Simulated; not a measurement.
# VHgO3: a trial structure relaxed, part 4 of 4

Where does VHgO3 go from the start given, hexagonal perovskite (2H) type (P6_3/mmc, No. 194)?

DFT PBE, scalar-relativistic, plane waves, PAW. Earlier steps stand in the parts before.

## 5. The relaxation

The input, input.yaml:

```yaml
crystal:
  lattice:
    - [4.0232879194, 0.0, 0.0]
    - [-2.0116439597, 3.4842695449, 0.0]
    - [0.0, 0.0, 13.7969986784]
  atoms:
    - { symbol: V, position: [0.3333333333, 0.6666666667, 0.75], spin: 1.33 }
    - { symbol: V, position: [0.6666666667, 0.3333333333, 0.25], spin: 1.33 }
    - { symbol: Hg, position: [0.0, 0.0, 0.5] }
    - { symbol: Hg, position: [0.0, 0.0, 0.0] }
    - { symbol: O, position: [0.1667093206, 0.3334186413, 0.25] }
    - { symbol: O, position: [0.8332906794, 0.1667093206, 0.75] }
    - { symbol: O, position: [0.8332906794, 0.6665813587, 0.75] }
    - { symbol: O, position: [0.1667093206, 0.8332906794, 0.25] }
    - { symbol: O, position: [0.6665813587, 0.8332906794, 0.25] }
    - { symbol: O, position: [0.3334186413, 0.1667093206, 0.75] }
basis:
  ecutwfc: 420
kpoints:
  mp_grid: { grid: [12, 12, 4] }
hamiltonian:
  xc: pbe
scf:
  occupations: { method: gaussian, width: 0.1 }
output:
  forces: true
  stress: true
  eigenvalues: true
  populations: true
magnetization:
  spin_polarized: true
relax:
  adjacent_minimum: "off"
  f_tol: 0.01
  max_steps: 80
  cell: { stress_tol: 0.05 }
```

Command:

```console
$ dft run input.yaml --threads 1 --pin off --max-ram 2560MiB --backend cpu --events-out ev --progress --plain --runs-dir out
```

Standard output:

```text
Warning: RAYON_NUM_THREADS=1 ignored (pool sized by the plan → 1); use --threads N
[... 10 set-up lines as earlier in the session ...]
Crystal: 10 atoms, lattice volume = 193.409 Å³
Basis set: ecut = 420 eV, 3803 PW (Γ), exchange–correlation on 54×54×192 points (8 copies of the dense FFT grid, shifted against one another)
Bands: 63, of which v1, the nominal top of the filled ones, is band 51 counted from 1 (50 counted from 0)
[... 2 set-up lines as earlier in the session ...]
Magnetic group: BNS 194.263 (UNI 1493), of the structure as read, at distance tolerance 5.8e-5 Å
k-points: 57 of 576
[... 7 set-up lines as earlier in the session ...]
Initial density: superposition of atomic densities (chi_scale 0.1, normalization cell, long waves 30 % of neutral atoms (reshape's long-wave potential 1.30 eV rms, cloud 2.19 Å wide))
Starting moments: Σ|m| = 2.66 μB on 2 of 10 sites
[... 2 set-up lines as earlier in the session ...]
SCF iter   1: F=—  HF=-36852.762677 eV  |F-HF|=—  |Δ(HF+E_count)|=         —  Δρ=6.97e-2 (↑6.97e-2 ↓6.27e-2)  dr2=6.79e1  dr2_m=2.64e-1  M=1.700 μB ∫|m|=2.891 μB  β_m=0.30  ethr=3.10e-3  ⟨swp⟩=5.8  Hψ=24719  notcnv=0
Mixer restart at iter 1: flushing history
preconditioner: auto → Kerker (q_TF=auto, 2.452 Å⁻¹)  [metal: Δε(μ)=0.002 eV  Ē_g=9.659 eV  σ=0.100 eV  W_gap=0.01  n_scr=52 (ndim 8)  ℏωp=22.3 eV  f_vac=0.147  D(μ)=6.35/eV (n_scr^D=52)]
spin=Collinear: Kerker preconditioning applied to the charge; magnetization (m = ρ↑ − ρ↓) channel mixes plain (no charge-response kernel on spin).
SCF iter   2: F=—  HF=-36847.147212 eV  |F-HF|=—  |Δ(HF+E_count)|=    5.62e0  Δρ=2.92e-2 (↑2.92e-2 ↓2.55e-2)  dr2=1.39e1  dr2_m=1.36e-1  M=1.948 μB ∫|m|=3.077 μB  β_m=0.37  ethr=3.10e-3  ⟨swp⟩=2.6  Hψ=13309  notcnv=0  defer=492
preconditioner: auto → none  [metal: Δε(μ)=0.009 eV  Ē_g=9.267 eV  σ=0.100 eV  W_gap=0.05  n_scr=52 (ndim 8)  ℏωp=22.3 eV  f_vac=0.151  D(μ)=5.10/eV (n_scr^D=38)]
SCF iter   3: F=—  HF=-36843.783926 eV  |F-HF|=—  |Δ(HF+E_count)|=    3.36e0  Δρ=2.39e-2 (↑2.39e-2 ↓1.03e-2)  dr2=1.63e0  dr2_m=2.44e-1  M=2.979 μB ∫|m|=3.394 μB  β_m=0.39  ethr=3.10e-3  ⟨swp⟩=2.1  Hψ=12223  notcnv=0  defer=430
SCF iter   4: F=—  HF=-36843.887828 eV  |F-HF|=—  |Δ(HF+E_count)|=   1.04e-1  Δρ=9.55e-3 (↑8.42e-3 ↓9.55e-3)  dr2=3.25e-1  dr2_m=6.56e-2  M=2.988 μB ∫|m|=3.499 μB  β_m=0.44  ethr=1.59e-3  ⟨swp⟩=2.9  Hψ=15071  notcnv=0  defer=325
SCF iter   5: F=—  HF=-36843.835872 eV  |F-HF|=—  |Δ(HF+E_count)|=   5.20e-2  Δρ=4.10e-3 (↑4.10e-3 ↓3.08e-3)  dr2=8.45e-3  dr2_m=2.02e-2  M=3.016 μB ∫|m|=3.624 μB  β_m=0.49  ethr=3.18e-4  ⟨swp⟩=2.6  Hψ=13279  notcnv=0  defer=321
SCF iter   6: F=—  HF=-36843.870707 eV  |F-HF|=—  |Δ(HF+E_count)|=         —  Δρ=3.51e-3 (↑3.51e-3 ↓2.23e-3)  dr2=6.78e-3  dr2_m=1.41e-2  M=3.038 μB ∫|m|=3.808 μB  β_m=0.49  ethr=8.29e-6  ⟨swp⟩=2.0  Hψ=13159  notcnv=0  defer=304
SCF iter   7: F=—  HF=-36843.871148 eV  |F-HF|=—  |Δ(HF+E_count)|=   4.41e-4  Δρ=1.72e-3 (↑1.72e-3 ↓1.27e-3)  dr2=1.59e-3  dr2_m=3.88e-3  M=3.033 μB ∫|m|=3.837 μB  β_m=0.74  ethr=6.64e-6  ⟨swp⟩=2.0  Hψ=8806  notcnv=0  defer=311
SCF iter   8: F=—  HF=-36843.871099 eV  |F-HF|=—  |Δ(HF+E_count)|=   4.97e-5  Δρ=2.91e-4 (↑2.67e-4 ↓2.91e-4)  dr2=8.45e-5  dr2_m=1.27e-4  M=3.030 μB ∫|m|=3.884 μB  β_m=0.87  ethr=1.56e-6  ⟨swp⟩=2.2  Hψ=11535  notcnv=0  defer=329
SCF iter   9: F=—  HF=-36843.871126 eV  |F-HF|=—  |Δ(HF+E_count)|=   2.74e-5  Δρ=5.28e-5 (↑5.28e-5 ↓4.60e-5)  dr2=1.06e-5  dr2_m=3.11e-6  M=3.030 μB ∫|m|=3.900 μB  β_m=0.80  ethr=8.28e-8  ⟨swp⟩=2.1  Hψ=12556  notcnv=0  defer=331
SCF iter  10: F=—  HF=-36843.871146 eV  |F-HF|=—  |Δ(HF+E_count)|=   2.03e-5  Δρ=2.84e-5 (↑2.84e-5 ↓1.78e-5)  dr2=5.30e-6  dr2_m=7.27e-7  M=3.029 μB ∫|m|=3.901 μB  β_m=0.90  ethr=1.03e-8  ⟨swp⟩=2.1  Hψ=10267  notcnv=0  defer=331
SCF iter  11: F=—  HF=-36843.871144 eV  |F-HF|=—  |Δ(HF+E_count)|=   2.08e-6  Δρ=7.35e-6 (↑7.35e-6 ↓3.92e-6)  dr2=5.74e-7  dr2_m=3.17e-8  M=3.029 μB ∫|m|=3.901 μB  β_m=0.95  ethr=5.19e-9  ⟨swp⟩=2.0  Hψ=9179  notcnv=0  defer=330
SCF iter  12: F=—  HF=-36843.871144 eV  |F-HF|=—  |Δ(HF+E_count)|=   2.07e-7  Δρ=2.09e-6 (↑2.09e-6 ↓1.72e-6)  dr2=2.17e-8  dr2_m=1.41e-9  M=3.029 μB ∫|m|=3.901 μB  β_m=0.82  ethr=5.63e-10  ⟨swp⟩=2.0  Hψ=9901  notcnv=0  defer=330
SCF iter  13: F=-36843.871144 eV  HF=-36843.871144 eV  |F-HF|=2.40e-10  |Δ(HF+E_count)|=   7.66e-9  Δρ=4.86e-7 (↑4.86e-7 ↓3.52e-7)  dr2=7.65e-10  dr2_m=1.09e-10  M=3.029 μB ∫|m|=3.901 μB  ethr=2.13e-11  ⟨swp⟩=7.4  Hψ=24450  notcnv=0
SCF 1 converged in 13 iterations: F = -36843.871144 eV  dr2 = 7.65e-10
relax step   1: F+E_penalty+E_count = -36843.87114391 eV  Δ(F+E_penalty+E_count) = +0.000e0 eV  max|allowed force component| = 1.331e-3 eV/Å  Δτ_max = 0.0000 Å  P = -0.157 GPa  Ω = 193.409 Å³  (13 SCF iters, dr2 threshold 1.00e-7 eV, accepted)
[... from here on, the SCF cycles and remarks between the steps are left out ...]
relax step   2: F+E_penalty+E_count = -36843.87111163 eV  Δ(F+E_penalty+E_count) = +3.228e-5 eV  max|allowed force component| = 3.678e-4 eV/Å  Δτ_max = 0.0000 Å  P = -0.047 GPa  Ω = 193.783 Å³  energy of the carried Pulay correction = -1.157e-3 eV  (7 SCF iters, dr2 threshold 2.99e-7 eV, accepted)
relax step   3: F+E_penalty+E_count = -36843.86746150 eV  Δ(F+E_penalty+E_count) = +3.650e-3 eV  max|allowed force component| = 1.335e-4 eV/Å  Δτ_max = 0.0000 Å  P = -0.004 GPa  Ω = 195.451 Å³  energy of the carried Pulay correction = -5.894e-3 eV  (8 SCF iters, dr2 threshold 7.19e-8 eV, accepted)
relax step   4: F+E_penalty+E_count = -36843.87433524 eV  Δ(F+E_penalty+E_count) = -6.874e-3 eV  max|allowed force component| = 1.339e-4 eV/Å  Δτ_max = 0.0000 Å  P = +0.053 GPa  Ω = 195.451 Å³  stress off target by 1.18e-1 GPa  SCF on the basis re-selected at this cell (its energy is not comparable with the rows above)  (10 SCF iters)
relax step   5: F+E_penalty+E_count = -36843.87139856 eV  Δ(F+E_penalty+E_count) = +2.937e-3 eV  max|allowed force component| = 8.439e-5 eV/Å  Δτ_max = 0.0000 Å  P = +0.020 GPa  Ω = 196.704 Å³  energy of the carried Pulay correction = -3.510e-3 eV  (8 SCF iters, dr2 threshold 3.46e-8 eV, accepted)
relax step   6: F+E_penalty+E_count = -36843.87022319 eV  Δ(F+E_penalty+E_count) = +1.175e-3 eV  max|allowed force component| = 3.568e-5 eV/Å  Δτ_max = 0.0000 Å  P = +0.001 GPa  Ω = 197.130 Å³  energy of the carried Pulay correction = -4.724e-3 eV  (9 SCF iters, accepted)
relax step   7: F+E_penalty+E_count = -36843.87509068 eV  Δ(F+E_penalty+E_count) = -4.867e-3 eV  max|allowed force component| = 3.969e-5 eV/Å  Δτ_max = 0.0000 Å  P = +0.020 GPa  Ω = 197.130 Å³  stress off target by 5.67e-2 GPa  SCF on the basis re-selected at this cell (its energy is not comparable with the rows above)  (7 SCF iters)
relax step   8: F+E_penalty+E_count = -36843.87303229 eV  Δ(F+E_penalty+E_count) = +2.058e-3 eV  max|allowed force component| = 2.116e-5 eV/Å  Δτ_max = 0.0000 Å  P = +0.002 GPa  Ω = 197.927 Å³  energy of the carried Pulay correction = -2.218e-3 eV  (8 SCF iters, dr2 threshold 8.03e-9 eV, accepted)
relax step   9: F+E_penalty+E_count = -36843.87534525 eV  Δ(F+E_penalty+E_count) = -2.313e-3 eV  max|allowed force component| = 2.659e-5 eV/Å  Δτ_max = 0.0000 Å  P = +0.008 GPa  Ω = 197.927 Å³  stress off target by 3.09e-2 GPa  SCF on the basis re-selected at this cell (its energy is not comparable with the rows above)  (9 SCF iters)
basis re-selected at this cell: Δ(F+E_penalty+E_count) = -2.313e-3 eV, ΔP = +0.005 GPa vs the last step (what re-selecting the basis moved, of the pressure what is left beyond the Pulay correction that the steps carried, after the strain that the cell walked since its last selection, with what the two solves' SCF thresholds leave and, on support functions, any second-order correction that the steps lacked; it is no measure of the basis error at this ecutwfc). This SCF's stress stands 3.09e-2 GPa from its target on what of the cell is left free (relax.cell.stress_tol is 5.00e-2 GPa) and its largest allowed force component is 2.66e-5 eV/Å (relax.f_tol is 1.00e-2 eV/Å): within both
an SCF from antiferromagnetic starting moments (-1.47, 1.47, 0.00, 0.00, 0.00, 0.00, 0.00, 0.00, 0.00, 0.00 Bohr magnetons, atom by atom) was not made, so that it is not known whether that order lies lower: the deck asks for what bars it, or types moments that do (magnetization.spin_polarized, in the input reference, names some of the keys), or the run goes by scf.lower_state_search: light, the default, which as a rule tries one only behind a close that has lost an order of both signs, or on which an open d or half-filled 4f shell of a PAW file has lost a moment that was set nearer to Hund's than to what is left; or, under a Hubbard U, one that names an f shell that the input leaves bare beside given moments, or a larger moment for a shell of low spin that is given one. standard, with a start from the atoms, tries one behind each close (in a relaxation, ahead of its steps or at their end). To set out from that order, type those moments (crystal.atoms[].spin; where shells were raised to Hund's moment, beside crystal.symmetry.detect: false) under scf.lower_state_search: light. The bands of the close that named these starting moments, or of the one ahead of a search that led to it (under cold or Methfessel-Paxton smearing those of the Gaussian ahead of it) read a cost of -4.79 meV for the turn to them, carried on from a small turn (-4.79 by the pairs of d shells alone)
SCF converged after 9 iterations
Magnetization: 3.0305 μB (52.5152 up, 49.4848 down)
Absolute magnetization: 3.8966 μB (∫|ρ↑−ρ↓|, with the PAW one-centre terms)
Spin contamination: 0.1066 ħ² per cell (⟨S²⟩ above its minimum at these occupations)
Per-site moments (μB) at R_I (Å): [(1.2000174601827418, 0.8288675921482204), (1.2000174601827414, 0.8288675921482204), (0.020632582775564068, 1.535822945621933), (0.020632582775564113, 1.535822945621933), (-0.06914595913208803, 0.828745951082213), (-0.06914595913208803, 0.8287459510822135), (-0.06914595913208797, 0.828745951082213), (-0.06914595913208817, 0.828745951082213), (-0.06914595913208811, 0.828745951082213), (-0.06914595913208771, 0.828745951082213)]
Free energy (F): -36843.875345 eV
Harris-Foulkes:  -36843.875345 eV  (|F-HF|=0.00e0)
Internal energy: -36843.858271 eV  (E = F + TS)
E sigma→0 (E₀):  -36843.866808 eV
Entropy (-TS):   -0.017074 eV (-1.707 meV/atom)
Fermi energy:    5.444165 eV
--- Per-component energies (eV) ---
  E_band       = -1842.065167
  E_kinetic    = 2907.941138
  E_local      = -13566.678724  (includes V_loc(G=0)·N_el)
  E_nonlocal   = 342.440644
  E_hartree    = 5684.855713
  E_xc         = -1134.969450
  E_vxc        = -1406.775077  (∫ρ·V_xc dr)
  E_paw        = -23057.100921  (= ΣΔE_a)
  E_vpaw       = -1488.720955  (= ΣTr[D̂ρ^β])
  E_aug_tail   = 0.016437  (compensation charges beyond the density's cutoff)
  E_ewald      = -8020.363107
  E_smearing   = -0.017074  (= −TS)
  E_closure    = 0.000000  (closes the sum)
  Σ components = -36843.875345   (vs F -36843.875345, Δ=0.00e0)
--- Forces (eV/Å), atoms counted from 1 ---
  atom   1  V     -0.00000000     0.00000000     0.00000000
  atom   2  V      0.00000000    -0.00000000     0.00000000
  atom   3  Hg    -0.00000000    -0.00000000     0.00000000
  atom   4  Hg     0.00000000    -0.00000000    -0.00000000
  atom   5  O      0.00000000     0.00002659     0.00000000
  atom   6  O     -0.00002303     0.00001330     0.00000000
  atom   7  O      0.00000000    -0.00002659     0.00000000
  atom   8  O      0.00002303    -0.00001330     0.00000000
  atom   9  O     -0.00002303    -0.00001330     0.00000000
  atom  10  O      0.00002303     0.00001330     0.00000000
  max |Σ_I F_I| component: 4.34e-19 eV/Å
--- Stress (GPa, compression-positive) ---
       -0.003520      -0.000000       0.000000
        0.000000      -0.003520       0.000000
        0.000000       0.000000       0.030879
  P = ⅓ Tr σ = 0.0079 GPa (0.079 kbar)
--- Band table (eV; the first three rows and the last of 114) ---
  k-point 0 ↑: bands = ["-107.8603", "-107.8603", "-60.6939", "-60.6939", "-56.3175", "-56.3175", "-56.3175", "-56.3175", "-56.3074", "-56.3074", "-34.5197", "-34.5197", "-34.5197", "-34.5197", "-34.4735", "-34.4735", "-15.9045", "-15.9043", "-11.5837", "-11.5837", "-11.5836", "-11.5836", "-2.7153", "-2.7141", "-0.6450", "-0.6450", "-0.6435", "-0.6435", "-0.2261", "-0.0028", "0.1159", "0.1637", "0.1788", "0.1788", "0.1801", "0.1801", "0.3256", "0.3256", "0.3307", "0.3307", "1.7540", "2.3107", "3.6544", "3.6544", "3.6638", "3.6638", "4.0829", "4.5259", "4.6297", "4.6297", "4.6327", "4.6327", "5.0590", "5.0592", "5.7867", "5.7867", "5.7868", "5.7868", "7.1376", "7.1376", "7.1381", "7.1381", "7.9370"]
[... 3 lines left out ...]
--- Relaxed structure (6 steps of the walk, 6 accepted, 3 SCFs on fresh bases) ---
  F+E_penalty+E_count = -36843.87534525 eV   max|allowed force component| = 2.659e-5 eV/Å   (the final SCF, on the basis selected at the relaxed cell)
  cell:  # Å, volume = 197.9274 Å³
    - [4.018751947505998, 3.572984817979525e-33, 0.0]
    - [-2.009375973752999, 3.4803412780483813, 0.0]
    - [0.0, 0.0, 14.151190725094146]
  atoms:
    - { symbol: V, position: [0.3333333333333333, 0.6666666666666667, 0.75] }
    - { symbol: V, position: [0.6666666666666666, 0.3333333333333333, 0.25] }
    - { symbol: Hg, position: [7.067099090951148e-22, 5.712897353047637e-22, 0.5] }
    - { symbol: Hg, position: [7.067099090951069e-22, 5.712897353047535e-22, 1.0287529038434939e-36] }
    - { symbol: O, position: [0.16669112535634723, 0.33338225071269445, 0.25] }
    - { symbol: O, position: [0.833308874643653, 0.16669112535634723, 0.75] }
    - { symbol: O, position: [0.8333088746436528, 0.6666177492873057, 0.75] }
    - { symbol: O, position: [0.16669112535634711, 0.8333088746436528, 0.25] }
    - { symbol: O, position: [0.6666177492873057, 0.8333088746436528, 0.25] }
    - { symbol: O, position: [0.3333822507126944, 0.16669112535634723, 0.75] }
--- Löwdin populations: 10 sites ---
  site symbol       q [e]    m [muB]
     0      V     11.7455     1.7153
     1      V     11.7455     1.7153
     2     Hg     19.9355     0.0162
     3     Hg     19.9355     0.0162
     4      O      6.4004    -0.0766
     5      O      6.4004    -0.0766
     6      O      6.4004    -0.0766
     7      O      6.4004    -0.0766
     8      O      6.4004    -0.0766
     9      O      6.4004    -0.0766
  spilling = 0.002309 (of n_electrons = 102.000000)
```

Run time: 4.4 min. Hardware: 1 thread of AMD EPYC 9R45 (Zen 5), shared host; peak memory 1.2 GiB.

Step by step:

```
step  E - E(step 1) (eV/cell)  largest force component (eV/Å)  pressure (GPa)  volume (Å³)
   1                   0.0000                          0.0013           -0.16       193.41
   2                   0.0000                          0.0004           -0.05       193.78
   3                   0.0037                          0.0001            0.00       195.45
   4                  -0.0032                          0.0001            0.05       195.45
   5                  -0.0003                          0.0001            0.02       196.70
   6                   0.0009                          0.0000            0.00       197.13
   7                  -0.0039                          0.0000            0.02       197.13
   8                  -0.0019                          0.0000            0.00       197.93
   9                  -0.0042                          0.0000            0.01       197.93
```

Step 1 is the start. Steps 4, 7, 9 each repeat the geometry before them on a plane-wave basis chosen anew, so the energy can jump there without any move. The walk judges its steps with a correction for the finite basis (Pulay term) that this column leaves out, so accepted steps can climb here and lower ones be refused.

|  | before | after | change |
| --- | --- | --- | --- |
| a (Å) | 4.023 | 4.019 | -0.1 % |
| b (Å) | 4.023 | 4.019 | -0.1 % |
| c (Å) | 13.797 | 14.151 | +2.6 % |
| volume (Å³/atom) | 19.34 | 19.79 | +2.3 % |
| shortest distance (Å) | 2.011 | 2.009 | -0.1 % |
| space group (0.01 Å) | P6_3/mmc | P6_3/mmc | same |

The run keeps the 24 symmetry operations of the start, so it could not have lowered the symmetry.

By site:

```
atom  moment in the atom's sphere (μB)  Löwdin electrons
  V1                              1.20             11.75
  V2                              1.20             11.75
 Hg3                              0.02             19.94
 Hg4                              0.02             19.94
  O5                             -0.07              6.40
  O6                             -0.07              6.40
  O7                             -0.07              6.40
  O8                             -0.07              6.40
  O9                             -0.07              6.40
 O10                             -0.07              6.40
```

The Löwdin counts miss 0.23 of the 102 electrons, which the atomic orbitals do not span, so they are no charges.

## 6. A further run, with the input changed

The input, input.yaml:

```yaml
crystal:
  lattice:
    - [4.0187519475, 0.0, 0.0]
    - [-2.0093759738, 3.480341278, 0.0]
    - [0.0, 0.0, 14.1511907251]
  atoms:
    - { symbol: V, position: [0.3333333333, 0.6666666667, 0.75], spin: -1.33 }
    - { symbol: V, position: [0.6666666667, 0.3333333333, 0.25], spin: -1.33 }
    - { symbol: Hg, position: [0.0, 0.0, 0.5] }
    - { symbol: Hg, position: [0.0, 0.0, 0.0] }
    - { symbol: O, position: [0.1666911254, 0.3333822507, 0.25] }
    - { symbol: O, position: [0.8333088746, 0.1666911254, 0.75] }
    - { symbol: O, position: [0.8333088746, 0.6666177493, 0.75] }
    - { symbol: O, position: [0.1666911254, 0.8333088746, 0.25] }
    - { symbol: O, position: [0.6666177493, 0.8333088746, 0.25] }
    - { symbol: O, position: [0.3333822507, 0.1666911254, 0.75] }
basis:
  ecutwfc: 420
kpoints:
  mp_grid: { grid: [12, 12, 4] }
hamiltonian:
  xc: pbe
scf:
  occupations: { method: gaussian, width: 0.1 }
  initial_density: { chi_scale: 0.3 }
output:
  forces: true
  eigenvalues: true
  stress: true
magnetization:
  spin_polarized: true
total_charge: -1
```

Command:

```console
$ dft run input.yaml --threads 1 --pin off --max-ram 2560MiB --backend cpu --events-out ev --progress --plain --runs-dir out
```

Standard output, shortened:

```text
Warning: RAYON_NUM_THREADS=1 ignored (pool sized by the plan → 1); use --threads N
[...]
[... 5 set-up lines as earlier in the session ...]
[...]
Crystal: 10 atoms, lattice volume = 197.927 Å³
[...]
  atom   5  O      0.00000000    -0.00385561    -0.00000000
  atom   6  O      0.00333905    -0.00192780     0.00000000
  atom   7  O     -0.00000000     0.00385561     0.00000000
  atom   8  O     -0.00333905     0.00192780    -0.00000000
[...]
--- Stress (GPa, compression-positive) ---
        2.357601      -0.000000       0.000000
       -0.000000       2.357601       0.000000
        0.000000       0.000000      -2.040594
  P = ⅓ Tr σ = 0.8915 GPa (8.915 kbar)
--- Band table (eV; the first three rows and the last of 114) ---
[...]
```

Wall time 81 s (1 thread of AMD EPYC 9R45 (Zen 5), shared host); peak memory 1.2 GiB.

## 7. Can this result be trusted?

The run converged and reported no error. Convergence says nothing about whether the input makes sense.

In the input, total_charge is -1. The net charge is not the one intended, so the run treats another number of electrons.

To undo it: delete total_charge (the default then holds).

```
    run     ending   energy change  pressure (GPa)  gap (eV)  abs. moment (μB)  force (eV/Å)  cycles     time
 step 5  converged               -             0.0      0.00              3.90          0.00       -  4.4 min
altered  converged  not comparable             0.9      0.00              4.20          0.00      18     81 s
```

A change of charge puts the total energy on another scale; the pressure goes from 0.0 to 0.9 GPa and the absolute moment goes from 3.90 to 4.20 μB. 

## 8. Results

This closing draws on all 4 parts. Changes of volume or cell count from the first structure of part 1.

Formation energies count from the elements, computed with the same settings in runs not shown here.

| quantity | value |
| --- | --- |
| cell | a = 4.019 Å, b = 4.019 Å, c = 14.151 Å, α = 90.00°, β = 90.00°, γ = 120.00° |
| space group | P6_3/mmc (No. 194) |
| volume | 19.79 Å³/atom |
| gap on the mesh | none (metal) |
| formation energy from the elements | -0.235 eV/atom |
| largest moment | 1.20 μB |

In words: The space group stayed P6_3/mmc, and from the first guess the volume went from 14.87 to 19.79 Å³/atom. With -0.23 eV/atom it lies under the elements, which doesn't yet make it stable against other compounds of them. Spin-orbit coupling is left out for Hg. Layers here are held mostly by dispersion, which this level lacks, so their spacing and the stiffness across them are unreliable there.

In a charged cell the pressure and stress hold a term of the neutralising background, so they aren't those of the solid.
